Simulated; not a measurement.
**Ca2O3: a trial structure relaxed**

Aim: relax Ca2O3 from this start, Ni3S2 type (R32, No. 155), and see where it ends.

Computed with an electronic-structure code (DFT PBE, scalar-relativistic, plane waves, PAW, unless a step's input says otherwise).

1 further run of the same task is left out (set aside as unsound or not needed).

## Step 1: The structure to begin with

Symmetry: R32, No. 155, trigonal system. Conventional cell: a = 5.920 Å, b = 5.920 Å, c = 7.353 Å, α = 90.00°, β = 90.00°, γ = 120.00°. Around Ca (site symmetry 3) lie 6 O at 2.33 to 2.37 Å. O (site symmetry 2) has 4 Ca at 2.33 to 2.37 Å as nearest neighbours.

As a file:

```xyz
5
Lattice="2.9598 1.7089 2.4510 -2.9598 1.7089 2.4510 0.0000 -3.4177 2.4510" Properties=species:S:1:pos:R:3 pbc="T T T"
Ca    0.0000    0.0000    1.8537
Ca    0.0000    0.0000    5.4993
O     0.7550   -1.3078    3.6765
O     0.7550    1.3078    3.6765
O    -1.5101    0.0000    3.6765
```

## Step 2: Quick check of gap, pressure and forces

Contents of input.yaml:

```yaml
crystal:
  lattice:
    - [2.9598195331, 1.7088526042, 2.450993159]
    - [-2.9598195331, 1.7088526042, 2.450993159]
    - [0.0, -3.4177052083, 2.450993159]
  atoms:
    - { symbol: Ca, position: [0.2521, 0.2521, 0.2521] }
    - { symbol: Ca, position: [0.7479, 0.7479, 0.7479] }
    - { symbol: O, position: [0.5, 0.2449, 0.7551] }
    - { symbol: O, position: [0.7551, 0.5, 0.2449] }
    - { symbol: O, position: [0.2449, 0.7551, 0.5] }
basis:
  ecutwfc: 420
kpoints:
  mp_grid: { grid: [6, 6, 6] }
hamiltonian:
  xc: pbe
scf:
  occupations: { method: gaussian, width: 0.1 }
  lower_state_search: "off"
output:
  forces: true
  stress: true
  eigenvalues: true
```

The run is started by

```
$ dft run input.yaml --threads 1 --pin off --max-ram 2560MiB --backend cpu --events-out ev --progress --plain --runs-dir out
```

Log, cut to the lines that bear on the results:

```text
Warning: RAYON_NUM_THREADS=1 ignored (pool sized by the plan → 1); use --threads N
[...]
Pseudopotentials: kind: paw
Pseudopotential: Ca, paw, valence charge 10, recommended cutoff 420 eV (normal), Ca.paw
Pseudopotential: O, paw, valence charge 6, recommended cutoff 420 eV (normal), O.paw
Functional definition: PBE
[...]
Crystal: 5 atoms, lattice volume = 74.381 Å³
Basis set: ecut = 420 eV, 1419 PW (Γ), exchange–correlation on 60×60×60 points (8 copies of the dense FFT grid, shifted against one another)
Bands: 24, of which v1, the nominal top of the filled ones, is band 19 counted from 1 (18 counted from 0)
Symmetry: 6 space group operations
Space group: R32 (ITA 155), of the structure as read, at distance tolerance 4.2e-5 Å
k-points: 32 of 216 (time reversal used)
[...]
SCF iter   1: F=—  HF=-5337.430747 eV  |F-HF|=—  |Δ(HF+E_count)|=         —  Δρ=1.28e-2  dr2=3.54e-2  ethr=1.77e-3  ⟨swp⟩=7.3  Hψ=4014  notcnv=0
[...]
SCF iter   7: F=-5337.423717 eV  HF=-5337.423717 eV  |F-HF|=1.07e-8  |Δ(HF+E_count)|=   3.11e-8  Δρ=1.30e-5  dr2=4.40e-8  ethr=2.63e-10  ⟨swp⟩=3.8  Hψ=3746  notcnv=0
[...]
SCF converged after 7 iterations
Free energy (F): -5337.423717 eV
[...]
E sigma→0 (E₀):  -5337.398377 eV
Entropy (-TS):   -0.050680 eV (-10.136 meV/atom)
Fermi energy:    5.508854 eV
[...]
--- Forces (eV/Å), atoms counted from 1 ---
  atom   1  Ca     0.00000000     0.00000000     0.83166838
  atom   2  Ca     0.00000000    -0.00000000    -0.83166838
  atom   3  O      0.91881067    -1.59142677     0.00000000
  atom   4  O      0.91881067     1.59142677    -0.00000000
  atom   5  O     -1.83762134     0.00000000     0.00000000
[...]
--- Stress (GPa, compression-positive) ---
        5.086933      -0.000000       0.000000
       -0.000000       5.086933      -0.000000
        0.000000      -0.000000      -4.078466
  P = ⅓ Tr σ = 2.0318 GPa (20.318 kbar)
--- Band table (eV; the first three rows and the last of 32) ---
  k-point 0: bands = ["-32.1573", "-32.0916", "-13.4331", "-13.4331", "-13.4322", "-13.1426", "-13.0930", "-13.0930", "-10.7458", "-9.6405", "-9.6405", "3.3850", "3.5732", "3.5732", "3.8180", "3.8180", "5.0980", "5.0980", "5.2413", "5.7760", "9.6406", "12.0727", "12.0727", "12.6551"]
[...]
```

It took 6.2 s on 1 thread of Arm Neoverse V1, shared host; peak memory 0.34 GiB.

From the probe: pressure 2.0 GPa, largest force 1.84 eV/Å, gap on this mesh none (metal). With stress or forces this large, a rough relaxation on a coarse mesh goes ahead of the careful one.

## Step 3: Coarse relaxation

Changes to input.yaml since step 2:

```diff
@@ -8,5 +8,5 @@
     - { symbol: Ca, position: [0.7479, 0.7479, 0.7479] }
-    - { symbol: O, position: [0.5, 0.2449, 0.7551] }
-    - { symbol: O, position: [0.7551, 0.5, 0.2449] }
-    - { symbol: O, position: [0.2449, 0.7551, 0.5] }
+    - { symbol: O, position: [0.5, 0.2449, 0.7551], spin: 0.71 }
+    - { symbol: O, position: [0.7551, 0.5, 0.2449], spin: 0.71 }
+    - { symbol: O, position: [0.2449, 0.7551, 0.5], spin: 0.71 }
 basis:
@@ -24 +24,9 @@
   eigenvalues: true
+  populations: true
+magnetization:
+  spin_polarized: true
+relax:
+  adjacent_minimum: "off"
+  f_tol: 0.04
+  max_steps: 70
+  cell: { stress_tol: 0.4 }
```

The run is started by

```
$ dft run input.yaml --threads 1 --pin off --max-ram 2560MiB --backend cpu --events-out ev --progress --plain --runs-dir out
```

Log:

```text
Warning: RAYON_NUM_THREADS=1 ignored (pool sized by the plan → 1); use --threads N
Engine: dft, aarch64-unknown-linux-gnu
[... 4 set-up lines as earlier in the session ...]
  parameter kappa = 0.804
  parameter beta = 0.06672455060314922
  exchange = pbe_x(kappa = kappa, mu = beta*pi^2/3)
  correlation = pbe_c(beta = beta)
Crystal: 5 atoms, lattice volume = 74.381 Å³
Basis set: ecut = 420 eV, 1419 PW (Γ), exchange–correlation on 60×60×60 points (8 copies of the dense FFT grid, shifted against one another)
Bands: 26, of which v1, the nominal top of the filled ones, is band 19 counted from 1 (18 counted from 0)
[... 2 set-up lines as earlier in the session ...]
Magnetic group: BNS 155.45 (UNI 1275), of the structure as read, at distance tolerance 4.2e-5 Å
k-points: 32 of 216 (time reversal used)
Non-local potential: Ca, projectors of the file, l = 0: 3, l = 1: 2, l = 2: 2
Non-local potential: O, projectors of the file, l = 0: 2, l = 1: 2, l = 2: 1
PAW form: soft (Blöchl's): semilocal exchange-correlation on the pseudo side does not see the compensation charge
PAW one-centre angular grid: Ca, 110 points (default); XC on 64 Gauss nodes
PAW one-centre angular grid: O, 110 points (default); XC on 64 Gauss nodes
Initial density: superposition of atomic densities (chi_scale 0.1, normalization cell, long waves kept (reshape's long-wave potential 0.01 eV rms))
Starting moments: Σ|m| = 2.13 μB on 3 of 5 sites
Initial wavefunctions: pseudopotential atomic-orbital guess
Functional: x = pbe(κ = 0.804, μ = 0.2195149727645171), c = pbe(β = 0.06672455060314922)
SCF iter   1: F=—  HF=-5340.059579 eV  |F-HF|=—  |Δ(HF+E_count)|=         —  Δρ=5.18e-2 (↑4.96e-2 ↓5.18e-2)  dr2=8.19e0  dr2_m=5.97e-2  M=1.891 μB ∫|m|=2.002 μB  β_m=0.30  ethr=3.10e-3  ⟨swp⟩=7.1  Hψ=8928  notcnv=0
preconditioner: auto → Kerker (q_TF=auto, 2.439 Å⁻¹)  [metal: Δε(μ)=0.007 eV  Ē_g=15.552 eV  σ=0.100 eV  W_gap=0.04  n_scr=18 (ndim 8)  ℏωp=25.1 eV  f_vac=0.000  D(μ)=3.72/eV (n_scr^D=32)]
spin=Collinear: Kerker preconditioning applied to the charge; magnetization (m = ρ↑ − ρ↓) channel mixes plain (no charge-response kernel on spin).
SCF iter   2: F=—  HF=-5338.472919 eV  |F-HF|=—  |Δ(HF+E_count)|=    1.59e0  Δρ=2.93e-2 (↑2.40e-2 ↓2.93e-2)  dr2=2.60e0  dr2_m=5.37e-2  M=1.996 μB ∫|m|=2.087 μB  β_m=1.00  ethr=3.10e-3  ⟨swp⟩=3.8  Hψ=3814  notcnv=0  defer=122
SCF iter   3: F=—  HF=-5337.821694 eV  |F-HF|=—  |Δ(HF+E_count)|=   6.51e-1  Δρ=1.39e-2 (↑1.32e-2 ↓1.39e-2)  dr2=7.78e-1  dr2_m=6.60e-3  M=2.000 μB ∫|m|=2.103 μB  β_m=1.00  ethr=3.10e-3  ⟨swp⟩=3.7  Hψ=3241  notcnv=0  defer=122
SCF iter   4: F=—  HF=-5337.634572 eV  |F-HF|=—  |Δ(HF+E_count)|=   1.87e-1  Δρ=8.74e-3 (↑8.13e-3 ↓8.74e-3)  dr2=1.48e-1  dr2_m=3.08e-3  M=2.000 μB ∫|m|=2.104 μB  β_m=1.00  ethr=2.05e-3  ⟨swp⟩=4.0  Hψ=3700  notcnv=0  defer=123
SCF iter   5: F=—  HF=-5337.628521 eV  |F-HF|=—  |Δ(HF+E_count)|=   6.05e-3  Δρ=4.80e-3 (↑4.59e-3 ↓4.80e-3)  dr2=4.84e-2  dr2_m=4.29e-4  M=2.000 μB ∫|m|=2.105 μB  β_m=0.30  ethr=3.89e-4  ⟨swp⟩=3.1  Hψ=3224  notcnv=0  defer=126
Mixer restart at iter 5: flushing history
spin-set hold released at iteration 5 (site moments contracting): the magnetisation degrees of freedom join the quasi-Newton model from the next iteration; the mixer history was flushed
SCF iter   6: F=—  HF=-5337.637993 eV  |F-HF|=—  |Δ(HF+E_count)|=   9.47e-3  Δρ=3.62e-3 (↑3.43e-3 ↓3.62e-3)  dr2=3.29e-2  dr2_m=3.74e-4  M=2.000 μB ∫|m|=2.105 μB  β_m=0.65  ethr=1.27e-4  ⟨swp⟩=1.0  Hψ=1559  notcnv=0  defer=126
SCF iter   7: F=—  HF=-5337.659514 eV  |F-HF|=—  |Δ(HF+E_count)|=   2.15e-2  Δρ=1.09e-3 (↑8.89e-4 ↓1.09e-3)  dr2=5.10e-3  dr2_m=8.37e-5  M=2.000 μB ∫|m|=2.104 μB  β_m=0.82  ethr=8.67e-5  ⟨swp⟩=2.5  Hψ=2639  notcnv=0  defer=126
SCF iter   8: F=—  HF=-5337.663340 eV  |F-HF|=—  |Δ(HF+E_count)|=   3.83e-3  Δρ=5.44e-4 (↑4.96e-4 ↓5.44e-4)  dr2=1.19e-3  dr2_m=7.47e-6  M=2.000 μB ∫|m|=2.102 μB  β_m=0.80  ethr=1.34e-5  ⟨swp⟩=2.6  Hψ=2566  notcnv=0  defer=126
SCF iter   9: F=—  HF=-5337.663592 eV  |F-HF|=—  |Δ(HF+E_count)|=   2.52e-4  Δρ=2.06e-4 (↑1.52e-4 ↓2.06e-4)  dr2=7.29e-5  dr2_m=9.21e-6  M=2.000 μB ∫|m|=2.100 μB  β_m=0.90  ethr=3.13e-6  ⟨swp⟩=2.0  Hψ=2153  notcnv=0  defer=126
SCF iter  10: F=—  HF=-5337.663615 eV  |F-HF|=—  |Δ(HF+E_count)|=   2.30e-5  Δρ=8.13e-5 (↑4.95e-5 ↓8.13e-5)  dr2=1.63e-5  dr2_m=1.00e-6  M=2.000 μB ∫|m|=2.100 μB  β_m=0.95  ethr=1.92e-7  ⟨swp⟩=2.7  Hψ=2850  notcnv=0  defer=126
SCF iter  11: F=—  HF=-5337.663621 eV  |F-HF|=—  |Δ(HF+E_count)|=   6.38e-6  Δρ=1.94e-5 (↑1.59e-5 ↓1.94e-5)  dr2=1.28e-6  dr2_m=3.01e-8  M=2.000 μB ∫|m|=2.100 μB  β_m=0.97  ethr=4.29e-8  ⟨swp⟩=2.2  Hψ=2509  notcnv=0  defer=126
SCF iter  12: F=—  HF=-5337.663622 eV  |F-HF|=—  |Δ(HF+E_count)|=   1.32e-6  Δρ=6.86e-6 (↑5.07e-6 ↓6.86e-6)  dr2=1.21e-7  dr2_m=8.01e-9  M=2.000 μB ∫|m|=2.100 μB  β_m=0.99  ethr=3.38e-9  ⟨swp⟩=2.7  Hψ=2827  notcnv=0  defer=126
SCF iter  13: F=-5337.663623 eV  HF=-5337.663623 eV  |F-HF|=7.43e-9  |Δ(HF+E_count)|=   1.28e-7  Δρ=2.25e-6 (↑1.86e-6 ↓2.25e-6)  dr2=1.32e-8  dr2_m=4.43e-10  M=2.000 μB ∫|m|=2.100 μB  ethr=2.63e-10  ⟨swp⟩=9.7  Hψ=7991  notcnv=0
SCF 1 converged in 13 iterations: F = -5337.663623 eV  dr2 = 1.32e-8
relax step   1: F+E_penalty+E_count = -5337.66362262 eV  Δ(F+E_penalty+E_count) = +0.000e0 eV  max|allowed force component| = 1.211e0 eV/Å  Δτ_max = 0.0000 Å  P = +2.653 GPa  Ω = 74.381 Å³  (13 SCF iters, dr2 threshold 1.00e-7 eV, accepted)
[... from here on, the SCF cycles and remarks between the steps are left out ...]
relax step   2: F+E_penalty+E_count = -5338.41003618 eV  Δ(F+E_penalty+E_count) = -7.464e-1 eV  max|allowed force component| = 8.628e-1 eV/Å  Δτ_max = 0.1975 Å  P = -1.683 GPa  Ω = 78.551 Å³  energy of the carried Pulay correction = -1.240e-2 eV  (17 SCF iters, dr2 threshold 5.00e-7 eV, accepted)
relax step   3: F+E_penalty+E_count = -5338.65507901 eV  Δ(F+E_penalty+E_count) = -2.450e-1 eV  max|allowed force component| = 7.141e-1 eV/Å  Δτ_max = 0.1564 Å  P = -2.745 GPa  Ω = 78.345 Å³  energy of the carried Pulay correction = -1.181e-2 eV  (9 SCF iters, dr2 threshold 5.00e-7 eV, accepted)
relax step   4: F+E_penalty+E_count = -5338.74691670 eV  Δ(F+E_penalty+E_count) = -9.184e-2 eV  max|allowed force component| = 1.829e-1 eV/Å  Δτ_max = 0.0671 Å  P = -0.381 GPa  Ω = 76.098 Å³  energy of the carried Pulay correction = -5.189e-3 eV  (8 SCF iters, dr2 threshold 5.00e-7 eV, accepted)
relax step   5: F+E_penalty+E_count = -5338.76922887 eV  Δ(F+E_penalty+E_count) = -2.231e-2 eV  max|allowed force component| = 2.437e-2 eV/Å  Δτ_max = 0.0413 Å  P = -0.329 GPa  Ω = 75.446 Å³  energy of the carried Pulay correction = -3.233e-3 eV  (8 SCF iters, dr2 threshold 5.00e-7 eV, accepted)
relax step   6: F+E_penalty+E_count = -5338.78984233 eV  Δ(F+E_penalty+E_count) = -2.061e-2 eV  max|allowed force component| = 2.426e-2 eV/Å  Δτ_max = 0.0000 Å  P = +0.058 GPa  Ω = 75.446 Å³  stress off target by 4.41e-1 GPa  SCF on the basis re-selected at this cell (its energy is not comparable with the rows above)  (6 SCF iters)
relax step   7: F+E_penalty+E_count = -5338.79069360 eV  Δ(F+E_penalty+E_count) = -8.513e-4 eV  max|allowed force component| = 6.510e-3 eV/Å  Δτ_max = 0.0078 Å  P = +0.016 GPa  Ω = 75.361 Å³  energy of the carried Pulay correction = -1.015e-6 eV  (7 SCF iters, dr2 threshold 4.85e-7 eV, accepted)
relax step   8: F+E_penalty+E_count = -5338.79069318 eV  Δ(F+E_penalty+E_count) = +4.136e-7 eV  max|allowed force component| = 6.517e-3 eV/Å  Δτ_max = 0.0000 Å  P = +0.019 GPa  Ω = 75.361 Å³  stress off target by 2.75e-2 GPa  SCF on the basis re-selected at this cell (its energy is not comparable with the rows above)  (4 SCF iters)
basis re-selected at this cell: Δ(F+E_penalty+E_count) = +4.136e-7 eV, ΔP = +0.003 GPa vs the last step (what re-selecting the basis moved, of the pressure what is left beyond the Pulay correction that the steps carried, after the strain that the cell walked since its last selection, with what the two solves' SCF thresholds leave and, on support functions, any second-order correction that the steps lacked; it is no measure of the basis error at this ecutwfc). This SCF's stress stands 2.75e-2 GPa from its target on what of the cell is left free (relax.cell.stress_tol is 4.00e-1 GPa) and its largest allowed force component is 6.52e-3 eV/Å (relax.f_tol is 4.00e-2 eV/Å): within both
SCF converged after 4 iterations
Magnetization: 0.3250 μB (19.1625 up, 18.8375 down)
Absolute magnetization: 0.3485 μB (∫|ρ↑−ρ↓|, with the PAW one-centre terms)
Spin contamination: 0.0008 ħ² per cell (⟨S²⟩ above its minimum at these occupations)
Per-site moments (μB) at R_I (Å): [(-0.0005483401610599278, 0.9375039092962566), (-0.0005483401610597939, 0.9375039092962566), (0.10463827148598544, 0.9375039092962566), (0.1046382714859855, 0.9375039092962566), (0.10463827148598549, 0.9375039092962572)]
Free energy (F): -5338.790693 eV
Harris-Foulkes:  -5338.790693 eV  (|F-HF|=8.73e-11)
Internal energy: -5338.789257 eV  (E = F + TS)
E sigma→0 (E₀):  -5338.789975 eV
Entropy (-TS):   -0.001436 eV (-0.287 meV/atom)
Fermi energy:    5.645001 eV
--- Per-component energies (eV) ---
  E_band       = -289.580255
  E_kinetic    = 1078.762172
  E_local      = -2470.095413  (includes V_loc(G=0)·N_el)
  E_nonlocal   = 271.964445
  E_hartree    = 844.933647
  E_xc         = -497.246668
  E_vxc        = -626.524598  (∫ρ·V_xc dr)
  E_paw        = -2188.774969  (= ΣΔE_a)
  E_vpaw       = -233.562450  (= ΣTr[D̂ρ^β])
  E_aug_tail   = 0.007078  (compensation charges beyond the density's cutoff)
  E_ewald      = -2378.339551
  E_smearing   = -0.001436  (= −TS)
  E_closure    = -0.000000  (closes the sum)
  Σ components = -5338.790693   (vs F -5338.790693, Δ=0.00e0)
--- Forces (eV/Å), atoms counted from 1 ---
  atom   1  Ca     0.00000000     0.00000000     0.00651650
  atom   2  Ca     0.00000000    -0.00000000    -0.00651650
  atom   3  O      0.00108505    -0.00187937     0.00000000
  atom   4  O      0.00108505     0.00187937    -0.00000000
  atom   5  O     -0.00217011     0.00000000     0.00000000
  max |Σ_I F_I| component: 1.47e-16 eV/Å
--- Stress (GPa, compression-positive) ---
        0.027499       0.000000       0.000000
        0.000000       0.027499      -0.000000
        0.000000      -0.000000       0.002202
  P = ⅓ Tr σ = 0.0191 GPa (0.191 kbar)
--- Band table (eV; the first three rows and the last of 64) ---
  k-point 0 ↑: bands = ["-32.2832", "-32.1930", "-13.6180", "-13.5764", "-13.5764", "-13.2377", "-13.2377", "-13.1920", "-11.3272", "-9.8547", "-9.8547", "3.0107", "3.0107", "3.5722", "3.5722", "4.0134", "4.0134", "4.1465", "4.6799", "6.8185", "9.4758", "11.8440", "12.3701", "12.3701", "13.7811", "13.7811"]
[... 3 lines left out ...]
--- Relaxed structure (6 steps of the walk, 6 accepted, 2 SCFs on fresh bases) ---
  F+E_penalty+E_count = -5338.79069318 eV   max|allowed force component| = 6.517e-3 eV/Å   (the final SCF, on the basis selected at the relaxed cell)
  cell:  # Å, volume = 75.3608 Å³
    - [3.085479193776319, 1.781402243121286, 2.2851218660492116]
    - [-3.085479193776319, 1.781402243121286, 2.2851218660492116]
    - [7.551200706437099e-34, -3.562804486195955, 2.2851218660855515]
  atoms:
    - { symbol: Ca, position: [0.27559192252697323, 0.27559192252697323, 0.27559192252697323] }
    - { symbol: Ca, position: [0.7244080774730269, 0.7244080774730269, 0.7244080774730269] }
    - { symbol: O, position: [0.5, 0.19407698507325338, 0.8059230149267469] }
    - { symbol: O, position: [0.8059230149267467, 0.5, 0.19407698507325338] }
    - { symbol: O, position: [0.19407698507325338, 0.8059230149267467, 0.5000000000000001] }
--- Löwdin populations: 5 sites ---
  site symbol       q [e]    m [muB]
     0     Ca      8.2935    -0.0015
     1     Ca      8.2935    -0.0015
     2      O      6.9543     0.1116
     3      O      6.9543     0.1116
     4      O      6.9543     0.1116
  spilling = 0.014479 (of n_electrons = 38.000000)
```

Wall time 2.5 min (1 thread of Arm Neoverse V1, shared host); peak memory 0.4 GiB.

The steps of the relaxation:

| step | energy from step 1 (eV/cell) | largest force component (eV/Å) | pressure (GPa) | volume (Å³) |
| --- | --- | --- | --- | --- |
| 1 | 0.0000 | 1.2113 | 2.65 | 74.38 |
| 2 | -0.7464 | 0.8628 | -1.68 | 78.55 |
| 3 | -0.9915 | 0.7141 | -2.74 | 78.34 |
| 4 | -1.0833 | 0.1829 | -0.38 | 76.10 |
| 5 | -1.1056 | 0.0244 | -0.33 | 75.45 |
| 6 | -1.1262 | 0.0243 | 0.06 | 75.45 |
| 7 | -1.1271 | 0.0065 | 0.02 | 75.36 |
| 8 | -1.1271 | 0.0065 | 0.02 | 75.36 |

Step 1 is the start. Steps 6, 8 each repeat the geometry before them on a plane-wave basis chosen anew, so the energy can jump there without any move.

Lengths and angles in the start's conventional setting:

|  | before | after | change |
| --- | --- | --- | --- |
| a (Å) | 5.920 | 6.171 | +4.2 % |
| b (Å) | 5.920 | 6.171 | +4.2 % |
| c (Å) | 7.353 | 6.855 | -6.8 % |
| volume (Å³/atom) | 14.88 | 15.07 | +1.3 % |
| shortest distance (Å) | 2.327 | 2.273 | -2.3 % |
| space group (0.01 Å) | R32 | R32 | same |

Forces and stress were held to the start's 6 operations: a distortion of lower symmetry was not tested.

Per atom:

```
atom  moment in the atom's sphere (μB)  Löwdin electrons
 Ca1                              0.00              8.29
 Ca2                              0.00              8.29
  O3                              0.10              6.95
  O4                              0.10              6.95
  O5                              0.10              6.95
```

The Löwdin counts miss 0.55 of the 38 electrons, which the atomic orbitals do not span, so they are no charges.

[end of part 1 of 2]
